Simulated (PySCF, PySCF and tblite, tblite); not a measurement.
# C₅H₁₀GeOSe: conformers and averaged spectra, part 3 of 4

PySCF and tblite. Atoms count from 0.

## 8. Shieldings, conformer 4: PBE0/6-31G*

The job: settings as JSON, then the geometry in Å.

```
{"job": {"xc": "PBE0", "basis": "6-31G*", "kind": "nmr", "pop": false}, "charge": 0, "multiplicity": 1}
C      3.449620     0.161017     0.557429
Ge     1.726185     0.786242    -0.125024
O      0.624053    -0.404709     0.595431
C     -0.707452    -0.571019     0.473507
C     -1.388670    -1.409705     1.251992
Se    -3.238952    -1.507529     0.860750
C     -2.962086     0.071771    -0.304302
C     -1.474555     0.144416    -0.610739
H      3.619520    -0.867481     0.248276
H      3.450280     0.192909     1.644400
H      4.268367     0.773870     0.191550
H      1.553074     0.737104    -1.628772
H      1.301395     2.161166     0.349587
H     -0.974714    -2.014438     2.037540
H     -3.297593     0.941075     0.263939
H     -3.578817    -0.032149    -1.195711
H     -1.136807     1.184883    -0.674744
H     -1.241607    -0.341105    -1.564921
```

Standard output:

```text
coarse grid: 70552 points
cycle   1  E = -4748.7530994421  dE = -4.197e-01  |g| = 7.799e-01  |ddm| = 4.150e+00
cycle   2  E = -4748.6094036377  dE =  1.437e-01  |g| = 1.167e+00  |ddm| = 1.666e+00
cycle   3  E = -4748.8610739134  dE = -2.517e-01  |g| = 1.602e-01  |ddm| = 1.128e+00
cycle   4  E = -4748.8658712180  dE = -4.797e-03  |g| = 5.620e-02  |ddm| = 1.883e-01
cycle   5  E = -4748.8664712475  dE = -6.000e-04  |g| = 2.152e-02  |ddm| = 6.706e-02
cycle   6  E = -4748.8665827267  dE = -1.115e-04  |g| = 5.978e-03  |ddm| = 2.496e-02
cycle   7  E = -4748.8665910869  dE = -8.360e-06  |g| = 9.487e-04  |ddm| = 6.581e-03
final grid: 147080 points
cycle   8  E = -4748.8665606389  dE =  2.341e-07  |g| = 1.365e-03  |ddm| = 3.018e-03
cycle   9  E = -4748.8665598775  dE =  7.615e-07  |g| = 2.175e-03  |ddm| = 3.974e-03
cycle  10  E = -4748.8665611579  dE = -1.280e-06  |g| = 2.322e-04  |ddm| = 2.420e-03
cycle  11  E = -4748.8665611709  dE = -1.300e-08  |g| = 4.109e-05  |ddm| = 2.320e-04
cycle  12  E = -4748.8665611713  dE = -3.902e-10  |g| = 8.867e-06  |ddm| = 4.992e-05
converged SCF energy = -4748.8665611713

GIAO shielding tensors (ppm)
atom      isotropic    diamagn.    paramagn.     s11        s22        s33       span
  0 C      195.758     246.858     -51.100    182.593    199.723    204.959     22.367
  1 Ge    1537.017    2760.079   -1223.061   1406.791   1541.485   1662.776    255.985
  2 O      241.517     391.803    -150.286    144.376    270.962    309.212    164.836
  3 C       57.098     245.495    -188.397    -21.790     87.253    105.831    127.621
  4 C      102.671     259.690    -157.019     29.480    130.136    148.399    118.918
  5 Se    1691.410    2996.409   -1304.998   1327.429   1387.560   2359.242   1031.813
  6 C      167.935     245.326     -77.392    134.103    181.197    188.504     54.401
  7 C      159.285     253.345     -94.060    130.130    170.111    177.614     47.484
  8 H       31.632      29.477       2.155     26.314     29.696     38.886     12.572
  9 H       31.581      29.241       2.340     26.255     29.577     38.910     12.655
 10 H       32.270      27.796       4.474     26.926     28.715     41.168     14.243
 11 H       26.750      30.982      -4.231     19.255     23.595     37.401     18.147
 12 H       26.686      30.570      -3.884     19.506     23.009     37.543     18.037
 13 H       27.866      31.038      -3.171     23.886     28.096     31.617      7.732
 14 H       29.016      28.820       0.196     22.219     28.199     36.630     14.411
 15 H       29.600      28.203       1.398     24.256     27.479     37.065     12.809
 16 H       29.912      33.397      -3.485     23.774     30.546     35.414     11.640
 17 H       29.329      32.307      -2.978     24.232     29.782     33.974      9.741
```

Run time: 41 s. Hardware: 1 thread of Arm Neoverse V2, shared host; peak memory 0.78 GiB.

This run: HOMO -4.88 eV, LUMO 0.22 eV; dipole 3.81 D.

## 9. Shieldings, conformer 5: PBE0/6-31G*

The job: settings as JSON, then the geometry in Å.

```
{"job": {"xc": "PBE0", "basis": "6-31G*", "kind": "nmr", "pop": false}, "charge": 0, "multiplicity": 1}
C     -2.627140     0.207434    -1.181474
Ge    -1.918054     0.729753     0.585153
O     -0.594420    -0.343085     1.068601
C      0.625504    -0.567567     0.543244
C      1.438791    -1.511454     1.013799
Se     3.100212    -1.627878     0.109540
C      2.620545     0.092568    -0.747939
C      1.109800     0.224359    -0.647281
H     -2.739156    -0.873550    -1.227546
H     -1.963009     0.520967    -1.983895
H     -3.598886     0.660064    -1.351158
H     -2.814952     0.447237     1.749329
H     -1.420002     2.160956     0.628375
H      1.223706    -2.179584     1.826872
H      2.985107     0.095611    -1.774129
H      3.129132     0.876023    -0.182974
H      0.620691    -0.178426    -1.541503
H      0.813373     1.272889    -0.541308
```

Standard output:

```text
coarse grid: 70552 points
cycle   1  E = -4748.7528948031  dE = -4.214e-01  |g| = 7.758e-01  |ddm| = 4.150e+00
cycle   2  E = -4748.6228035967  dE =  1.301e-01  |g| = 1.141e+00  |ddm| = 1.622e+00
cycle   3  E = -4748.8589308829  dE = -2.361e-01  |g| = 1.665e-01  |ddm| = 1.087e+00
cycle   4  E = -4748.8643124373  dE = -5.382e-03  |g| = 5.370e-02  |ddm| = 1.923e-01
cycle   5  E = -4748.8648617437  dE = -5.493e-04  |g| = 2.108e-02  |ddm| = 6.431e-02
cycle   6  E = -4748.8649678972  dE = -1.062e-04  |g| = 6.183e-03  |ddm| = 2.467e-02
cycle   7  E = -4748.8649770427  dE = -9.146e-06  |g| = 8.796e-04  |ddm| = 6.886e-03
final grid: 147080 points
cycle   8  E = -4748.8650043209  dE =  1.523e-07  |g| = 1.246e-03  |ddm| = 3.136e-03
cycle   9  E = -4748.8650036861  dE =  6.348e-07  |g| = 1.987e-03  |ddm| = 3.717e-03
cycle  10  E = -4748.8650047534  dE = -1.067e-06  |g| = 2.150e-04  |ddm| = 2.256e-03
cycle  11  E = -4748.8650047646  dE = -1.119e-08  |g| = 4.187e-05  |ddm| = 2.190e-04
cycle  12  E = -4748.8650047650  dE = -3.947e-10  |g| = 9.004e-06  |ddm| = 5.107e-05
converged SCF energy = -4748.8650047650

GIAO shielding tensors (ppm)
atom      isotropic    diamagn.    paramagn.     s11        s22        s33       span
  0 C      192.939     248.535     -55.596    179.400    195.305    204.113     24.712
  1 Ge    1535.261    2758.911   -1223.650   1415.139   1519.590   1671.055    255.916
  2 O      233.729     389.620    -155.892    135.008    240.447    325.731    190.723
  3 C       56.881     246.613    -189.732    -23.447     88.254    105.838    129.285
  4 C      102.465     259.797    -157.332     29.293    129.272    148.830    119.537
  5 Se    1691.466    2996.758   -1305.292   1319.013   1399.260   2356.125   1037.112
  6 C      167.184     245.771     -78.587    133.861    180.253    187.438     53.577
  7 C      160.148     253.712     -93.564    131.237    171.892    177.314     46.078
  8 H       31.726      29.944       1.782     27.073     29.556     38.548     11.475
  9 H       31.764      30.957       0.807     26.463     30.888     37.943     11.480
 10 H       32.229      28.124       4.104     26.987     28.539     41.159     14.172
 11 H       27.053      29.495      -2.442     19.396     22.689     39.073     19.678
 12 H       26.628      30.103      -3.475     19.777     22.787     37.319     17.542
 13 H       27.799      30.549      -2.751     23.906     27.751     31.738      7.832
 14 H       29.651      28.667       0.984     24.385     27.553     37.014     12.629
 15 H       29.020      28.969       0.051     22.083     28.331     36.647     14.564
 16 H       29.562      33.462      -3.900     24.017     29.806     34.861     10.844
 17 H       29.922      33.756      -3.835     23.943     30.504     35.319     11.377
```

Run time: 42 s. Hardware: 1 thread of Arm Neoverse V2, shared host; peak memory 0.88 GiB.

In short: HOMO -4.92 eV, LUMO 0.23 eV; dipole 3.94 D.

## 10. Shieldings, conformer 6: PBE0/6-31G*

The job: settings as JSON, then the geometry in Å.

```
{"job": {"xc": "PBE0", "basis": "6-31G*", "kind": "nmr", "pop": false}, "charge": 0, "multiplicity": 1}
C      2.631356    -0.736058     0.417210
Ge     1.770307     0.980448     0.874536
O      0.506805     1.346113    -0.313664
C     -0.623769     0.684379    -0.628832
C     -1.155704     0.721274    -1.849211
Se    -2.784824    -0.226407    -2.022730
C     -2.421679    -0.965701    -0.218821
C     -1.383604    -0.067543     0.436765
H      1.944072    -1.567541     0.560286
H      3.508708    -0.909280     1.031861
H      2.937106    -0.722554    -0.626653
H      2.600165     2.205873     0.653317
H      1.152345     0.995094     2.259060
H     -0.750939     1.247923    -2.693782
H     -2.043686    -1.978990    -0.366612
H     -3.357279    -1.013610     0.336307
H     -0.683982    -0.655164     1.041934
H     -1.854157     0.668063     1.097373
```

Standard output:

```text
coarse grid: 70552 points
cycle   1  E = -4748.7531647246  dE = -4.265e-01  |g| = 7.762e-01  |ddm| = 4.148e+00
cycle   2  E = -4748.6214034647  dE =  1.318e-01  |g| = 1.144e+00  |ddm| = 1.619e+00
cycle   3  E = -4748.8595060565  dE = -2.381e-01  |g| = 1.650e-01  |ddm| = 1.085e+00
cycle   4  E = -4748.8647802800  dE = -5.274e-03  |g| = 5.379e-02  |ddm| = 1.914e-01
cycle   5  E = -4748.8653334848  dE = -5.532e-04  |g| = 2.092e-02  |ddm| = 6.474e-02
cycle   6  E = -4748.8654378395  dE = -1.044e-04  |g| = 6.199e-03  |ddm| = 2.460e-02
cycle   7  E = -4748.8654470024  dE = -9.163e-06  |g| = 9.051e-04  |ddm| = 6.767e-03
final grid: 147080 points
cycle   8  E = -4748.8654022182  dE =  9.272e-08  |g| = 1.275e-03  |ddm| = 3.614e-03
cycle   9  E = -4748.8654015617  dE =  6.565e-07  |g| = 2.028e-03  |ddm| = 3.772e-03
cycle  10  E = -4748.8654026698  dE = -1.108e-06  |g| = 2.300e-04  |ddm| = 2.292e-03
cycle  11  E = -4748.8654026827  dE = -1.285e-08  |g| = 4.384e-05  |ddm| = 2.366e-04
cycle  12  E = -4748.8654026831  dE = -4.438e-10  |g| = 9.620e-06  |ddm| = 5.225e-05
converged SCF energy = -4748.8654026831

GIAO shielding tensors (ppm)
atom      isotropic    diamagn.    paramagn.     s11        s22        s33       span
  0 C      194.265     248.798     -54.533    182.126    196.935    203.733     21.607
  1 Ge    1529.859    2758.825   -1228.966   1415.385   1505.790   1668.401    253.017
  2 O      236.271     388.580    -152.309    139.797    237.312    331.703    191.906
  3 C       57.398     247.015    -189.618    -22.104     87.359    106.938    129.042
  4 C      100.191     259.764    -159.573     26.560    127.141    146.872    120.312
  5 Se    1692.829    2996.593   -1303.763   1337.614   1383.286   2357.588   1019.973
  6 C      168.464     246.609     -78.145    135.175    181.068    189.148     53.973
  7 C      159.470     252.717     -93.247    133.238    168.753    176.418     43.180
  8 H       31.694      31.391       0.303     26.251     30.877     37.954     11.704
  9 H       32.272      28.341       3.931     27.171     28.501     41.144     13.972
 10 H       31.649      29.941       1.708     26.843     29.373     38.730     11.887
 11 H       27.066      29.273      -2.207     19.619     22.522     39.058     19.439
 12 H       26.697      30.018      -3.321     19.714     23.012     37.365     17.651
 13 H       27.707      30.587      -2.880     23.940     27.782     31.398      7.458
 14 H       29.105      30.032      -0.927     22.544     28.247     36.525     13.982
 15 H       29.573      28.627       0.947     24.151     27.533     37.035     12.883
 16 H       30.033      34.275      -4.242     24.308     29.988     35.803     11.495
 17 H       29.430      31.363      -1.933     24.608     29.308     34.374      9.765
```

It took 43 s on 1 thread of Arm Neoverse V2, shared host; peak memory 0.88 GiB.

In short: HOMO -4.95 eV, LUMO 0.24 eV; dipole 3.81 D.

## 11. Boltzmann average: properties at PBE0/6-31G*

The job: settings as JSON, then the geometry in Å.

```
{"job": {"study": "conf", "smiles": "[CH3][GeH2][O]C1=C[Se]CC1", "search": {"seed": 6043, "n_embed": 150, "ff_keep": 22, "window": 3.0, "nmax": 10, "temps": [200, 250, 298.15, 350, 400], "t_ref": 298.15, "order": 0.0005}, "level": {"nmr": {"xc": "PBE0", "basis": "6-31G*"}}, "kind": "conf"}, "charge": 0, "multiplicity": 1}
C      3.338552    -0.190617     0.721734
Ge     2.001950    -0.676722    -0.624553
O      0.543401     0.086389     0.052761
C     -0.706897     0.101697    -0.444934
C     -1.125956    -0.476805    -1.567469
Se    -2.969521    -0.230722    -1.930452
C     -3.116042     0.461438    -0.080188
C     -1.721518     0.896389     0.343283
H      4.314285    -0.597682     0.473064
H      3.041938    -0.572343     1.695794
H      3.422067     0.891386     0.790694
H      1.715838    -2.154573    -0.757656
H      2.218415    -0.097443    -2.003225
H     -0.513733    -1.043108    -2.249512
H     -3.481851    -0.364041     0.533396
H     -3.842182     1.272493    -0.060006
H     -1.568059     0.742138     1.413091
H     -1.559445     1.958442     0.134165
```

Standard output:

```text
conformer  sym    E(xTB)   E(DFT)   G(298.15 K)  weight  dipole/D
    1     C1      0.000    0.000    0.000   0.5583    3.082
    2     C1      0.127    0.394    0.572   0.2126    2.316
    3     C1      0.197    0.458    0.616   0.1973    2.490
    4     C1      0.937    2.242    2.019   0.0185    3.812
    5     C1      1.528    2.943    2.636   0.0065    3.937
    6     C1      1.397    2.726    2.610   0.0068    3.812

mean shielding (ppm) by class
class atoms           200 K      250 K   298.15 K      350 K      400 K
  0 C  0            196.429    196.413    196.385    196.343    196.292
  1 Ge 1           1539.643   1539.268   1538.973   1538.699   1538.464
  2 O  2            237.672    237.424    237.261    237.138    237.051
  3 C  3             52.088     52.149     52.234     52.352     52.482
  4 C  4            106.257     106.23    106.173    106.084     105.98
  5 Se 5           1694.583   1694.641   1694.655   1694.635   1694.594
  6 C  6            166.943    166.961    166.982    167.007    167.032
  7 C  7            158.591    158.605    158.623    158.648    158.676
  8 H  8,9,10        31.823     31.821      31.82      31.82     31.821
  9 H  11,12         26.732      26.74     26.746     26.752     26.756
 10 H  13            28.044     28.049      28.05     28.048     28.044
 11 H  14,15         29.376     29.374     29.373     29.371      29.37
 12 H  16,17         29.754     29.752      29.75     29.747     29.745
```

The search (ETKDG, UFF, GFN2-xTB) embedded 150 structures, kept 6 distinct ones after the force field and 6 after xTB; 6 were carried on (window 3.0 kcal/mol at the search's own energies). Energies: PBE0/6-31G* with D3(BJ).

The conformers at 298 K:

```csv
no.,group,mirror pair,ΔE xTB,ΔE DFT,ΔG,weight (%),μ (D),C0–Ge1–O2–C3 (°),Ge1–O2–C3–C7 (°),"A, B, C (GHz)"
1,C1,yes,0.00,0.00,0.00,55.8,3.08,180,-177,"3.19, 0.35, 0.32"
2,C1,yes,0.13,0.39,0.57,21.3,2.32,63,-169,"2.47, 0.38, 0.35"
3,C1,yes,0.20,0.46,0.62,19.7,2.49,-64,174,"2.45, 0.38, 0.35"
4,C1,yes,0.94,2.24,2.02,1.8,3.81,-177,13,"3.87, 0.33, 0.31"
5,C1,yes,1.53,2.94,2.64,0.7,3.94,64,4,"3.27, 0.34, 0.33"
6,C1,yes,1.40,2.73,2.61,0.7,3.81,62,34,"3.10, 0.34, 0.34"
```

Energies in kcal/mol. ΔG holds xTB vibrations and rotation, symmetry numbers and mirror pairs.

Weights (%) by temperature:

```csv
no.,200 K,250 K,298 K,350 K,400 K
1,68.5,61.3,55.8,51.1,47.2
2,16.4,19.5,21.3,22.4,23.0
3,14.5,17.7,19.7,21.1,21.8
4,0.4,1.0,1.8,2.9,3.9
6,0.1,0.3,0.7,1.3,1.9
5,0.1,0.3,0.7,1.3,2.1
```

How the weights hang on the way they are made:

```csv
scheme,1,2,3,4,6,5,mean μ (D)
DFT free energy,56,21,20,2,1,1,2.83
"DFT energy, symmetry counted",50,26,23,1,0,0,2.77
DFT energy alone,50,26,23,1,0,0,2.77
"xTB energy, symmetry counted",34,28,25,7,3,3,2.82
xTB free energy,37,22,20,11,4,5,2.94
lowest conformer only,100,0,0,0,0,0,3.08
equal weights,17,17,17,17,17,17,3.24
conformers found from three starts alone,71,27,0,2,0,0,2.89
```

Shifts against references run at the same level (1H TMS 32.41, 17O H2O 326.0, 13C TMS 196.4, 77Se Me2Se 1912 ppm of shielding), by class of atoms, at 298 K:

```csv
atoms,environment,no. 1,no. 2,no. 3,average
C3,alkene carbon bearing oxygen,144.4,144.3,144.2,144.2
C4,β carbon of an enol-ether or enamine type C=C,90.2,90.1,89.8,90.2
C7,allylic sp3 CH2,37.8,37.8,37.7,37.8
C6,sp3 CH2 bonded to Se,29.5,29.5,29.2,29.4
C0,methyl carbon bonded to Ge,0.0,-0.1,0.0,0.0
"H11, H12","hydrogen on a germanium bonded to C, O",5.72,5.60,5.59,5.67
H13,hydrogen on a β carbon of an enol-ether or enamine type C=C,4.40,4.30,4.28,4.36
"H14, H15",hydrogen on an sp3 CH2 bonded to Se,3.03,3.04,3.04,3.04
"H16, H17",hydrogen on an allylic sp3 CH2,2.65,2.66,2.68,2.66
"H8, H9, H10",hydrogen on a methyl carbon bonded to Ge,0.58,0.59,0.62,0.59
Ge1,"germanium bonded to C, O, 2 H",1541 (σ),1537 (σ),1536 (σ),1539 (σ)
O2,"oxygen bonded to C, Ge",87.0,91.2,90.9,88.7
Se5,"selenium bonded to 2 C, in a 5-membered ring",217,216,216,217
```

Effective distances for nuclear Overhauser effects, ⟨r⁻⁶⟩^(−1/6) over all pairs of two classes (Å): H14···H16 2.55; H11···H13 3.01; H8···H11 3.36; H8···H13 3.71; H11···H16 4.66; H8···H16 5.17.

## 12. Shieldings, conformer 1: PBE0/6-31G*

The job: settings as JSON, then the geometry in Å.

```
{"job": {"xc": "PBE0", "basis": "6-31G*", "scf": {"guess": "random", "max_cycle": 96}, "kind": "nmr", "pop": false}, "charge": 0, "multiplicity": 1}
C      3.338552    -0.190617     0.721734
Ge     2.001950    -0.676722    -0.624553
O      0.543401     0.086389     0.052761
C     -0.706897     0.101697    -0.444934
C     -1.125956    -0.476805    -1.567469
Se    -2.969521    -0.230722    -1.930452
C     -3.116042     0.461438    -0.080188
C     -1.721518     0.896389     0.343283
H      4.314285    -0.597682     0.473064
H      3.041938    -0.572343     1.695794
H      3.422067     0.891386     0.790694
H      1.715838    -2.154573    -0.757656
H      2.218415    -0.097443    -2.003225
H     -0.513733    -1.043108    -2.249512
H     -3.481851    -0.364041     0.533396
H     -3.842182     1.272493    -0.060006
H     -1.568059     0.742138     1.413091
H     -1.559445     1.958442     0.134165
```

Standard output:

```text
start from random orthonormal orbitals
final grid: 147080 points
cycle   1  E = -4475.8909057130  dE = -2.168e+03  |g| = 9.877e+00  |ddm| = 3.032e+02
cycle   2  E = -3921.7858962085  dE =  5.541e+02  |g| = 2.692e+01  |ddm| = 1.084e+02
cycle   3  E = -4090.4727171410  dE = -1.687e+02  |g| = 2.452e+01  |ddm| = 5.565e+01
cycle   4  E = -4110.6021263704  dE = -2.013e+01  |g| = 2.980e+01  |ddm| = 1.428e+01
cycle   5  E = -4111.7050049425  dE = -1.103e+00  |g| = 3.043e+01  |ddm| = 7.051e-01
cycle   6  E = -4112.0563372649  dE = -3.513e-01  |g| = 3.063e+01  |ddm| = 2.914e-01
cycle   7  E = -4151.5988676189  dE = -3.954e+01  |g| = 3.097e+01  |ddm| = 1.457e+01
cycle   8  E = -4150.9472540300  dE =  6.516e-01  |g| = 3.097e+01  |ddm| = 1.108e+00
cycle   9  E = -4151.3904323971  dE = -4.432e-01  |g| = 3.095e+01  |ddm| = 3.942e-01
cycle  10  E = -4392.0357637362  dE = -2.406e+02  |g| = 1.019e+01  |ddm| = 9.353e+01
[... 76 cycles left out ...]
cycle  87  E = -3936.1571795990  dE =  5.056e-01  |g| = 2.688e+01  |ddm| = 7.968e-01
cycle  88  E = -3935.3707690984  dE =  7.864e-01  |g| = 2.686e+01  |ddm| = 6.327e-01
cycle  89  E = -3936.2325169290  dE = -8.617e-01  |g| = 2.689e+01  |ddm| = 7.467e-01
cycle  90  E = -3936.3534701392  dE = -1.210e-01  |g| = 2.689e+01  |ddm| = 6.610e-01
cycle  91  E = -4392.3705835353  dE = -4.560e+02  |g| = 9.926e+00  |ddm| = 9.760e+01
cycle  92  E = -3936.1553077661  dE =  4.562e+02  |g| = 2.685e+01  |ddm| = 9.758e+01
cycle  93  E = -3935.7536565518  dE =  4.017e-01  |g| = 2.687e+01  |ddm| = 4.465e-01
cycle  94  E = -3935.8154521560  dE = -6.180e-02  |g| = 2.688e+01  |ddm| = 3.943e-01
cycle  95  E = -3935.7157340400  dE =  9.972e-02  |g| = 2.688e+01  |ddm| = 7.363e-01
cycle  96  E = -3935.8889525324  dE = -1.732e-01  |g| = 2.689e+01  |ddm| = 3.947e-01
SCF not converged, last energy = -3935.8889525324
```

Wall time 2.9 min (1 thread of Arm Neoverse V2, shared host); peak memory 0.72 GiB.

Why it failed: After 96 cycles the gradient is still 2.7e+01, from the random guess. Cure: go back to the standard guess, DIIS and geometry, then add damping if needed. Numbers from the part that failed are no properties of the molecule.

[end of part 3 of 4]
